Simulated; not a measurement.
**MoH4 (quintet): inputs that go wrong**

3 inputs are run for MoH4 (quintet) as typed; the log has to tell whether the result can be used and what must change.

Method: the settings change from run to run; program: unnamed code, Gaussian basis.

24 further runs of the same task are left out: 5 for a known fault of the program, 10 that didn't finish, 9 set aside as unsound or not needed.

**1. The system**

The geometry is a PBE0/def2-TZVP stationary point (not a proven minimum) of the parent state, kept for this charge and spin. No spin-orbit coupling is included. Elements past krypton take def2 core potentials.

5 atoms, charge 0, spin multiplicity 5.

Atoms are counted from 1 here; the program's logs count them from 0.

Bond lengths: Mo1–H2 1.805 Å, Mo1–H3 1.805 Å, Mo1–H4 1.805 Å, Mo1–H5 1.805 Å. Angles: H2–Mo1–H3 90.0°, H2–Mo1–H4 90.0°, H2–Mo1–H5 180.0°, H3–Mo1–H4 180.0°, H3–Mo1–H5 90.0°, H4–Mo1–H5 90.0°.

**2. Try 1**

The input, in.yaml:

```yaml
crystal:
  periodic: [false, false, false]
  atoms:
    - {symbol: Mo, position_ang: [0.000000, 0.000000, 0.000000]}
    - {symbol: H, position_ang: [0.000000, 1.281000, 1.271300]}
    - {symbol: H, position_ang: [0.000700, -1.271300, 1.281000]}
    - {symbol: H, position_ang: [-0.000700, 1.271300, -1.281000]}
    - {symbol: H, position_ang: [0.000000, -1.281000, -1.271300]}
basis:
  gaussian: {orbitals: def2-SVP}
magnetization: {spin_polarized: true, initial_magnetization: 5}
hamiltonian: {xc: hf}
output: {orbitals: {seedname: orbitals}}
```

Command:

```bash
> dft run in.yaml --threads 1 --pin off --events-out ev --progress --plain --max-ram 2393MiB
```

Log:

```text
Error: a molecule whose nuclei and cores have a total charge of 18 cannot have a net charge of 0 together with 5 unpaired electrons
```

It took 0.03 s on 1 thread of Arm Neoverse V2, shared host.

What is wrong: The run was refused. The number of unpaired electrons doesn't fit the electron count. Cure: make charge and initial_magnetization agree.

**3. Try 2**

The input, in.yaml:

```yaml
crystal:
  periodic: [false, false, false]
  atoms:
    - {symbol: Mo, position_ang: [0.000000, 0.000000, 0.000000]}
    - {symbol: H, position_ang: [0.000000, 1.281000, 1.271300]}
    - {symbol: H, position_ang: [0.000700, -1.271300, 1.281000]}
    - {symbol: H, position_ang: [-0.000700, 1.271300, -1.281000]}
    - {symbol: H, position_ang: [0.000000, -1.281000, -1.271300]}
basis:
  gaussian: {orbitals: def2-SVP}
magnetization: {spin_polarized: false, initial_magnetization: 4}
hamiltonian: {xc: r2scan}
correlation: {method: fic_mrcisd_q, electrons: all, active_space: {window: {electrons: 6, orbitals: 6}}}
```

Same command.

Log:

```text
Error: invalid value for `correlation.active_space`: it starts from restricted Hartree–Fock orbitals; set hamiltonian.xc: hf without magnetization.spin_polarized
```

Run time: 0.03 s. Hardware: 1 thread of Arm Neoverse V2, shared host.

What is wrong: The run was refused. An active space is asked on a functional's orbitals. Fix: start from Hartree-Fock.

**4. Try 3**

The input, in.yaml:

```yaml
crystal:
  periodic: [false, false, false]
  atoms:
    - {symbol: Mo, position_ang: [0.000000, 0.000000, 0.000000]}
    - {symbol: H, position_ang: [0.000000, 1.281000, 1.271300]}
    - {symbol: H, position_ang: [0.000700, -1.271300, 1.281000]}
    - {symbol: H, position_ang: [-0.000700, 1.271300, -1.281000]}
    - {symbol: H, position_ang: [0.000000, -1.281000, -1.271300]}
basis:
  gaussian: {orbitals: def2-SVP, fitting: {mean_field: def2-universal-jkfit}}
magnetization: {spin_polarized: false, initial_magnetization: 4}
hamiltonian: {xc: pbe}
correlation: {method: fic_mrcisd_q, electrons: valence, active_space: {window: {electrons: 6, orbitals: 6}}}
```

The command is unchanged.

Log:

```text
Error: invalid value for `correlation.active_space`: it starts from restricted Hartree–Fock orbitals; set hamiltonian.xc: hf without magnetization.spin_polarized
```

Run time: 0.03 s. Hardware: 1 thread of Arm Neoverse V2, shared host.

**Diagnosis.** The run was refused. An active space is asked on a functional's orbitals. Fix: start from Hartree-Fock.

**5. How the runs ended**

```
try                   level    ended                                                            cause    time
  1             HF/def2-SVP  refused  the number of unpaired electrons doesn't fit the electron count  0.03 s
  2  MRCISD+Q(6,6)/def2-SVP  refused              an active space is asked on a functional's orbitals  0.03 s
  3  MRCISD+Q(6,6)/def2-SVP  refused              an active space is asked on a functional's orbitals  0.03 s
```

3 refused.
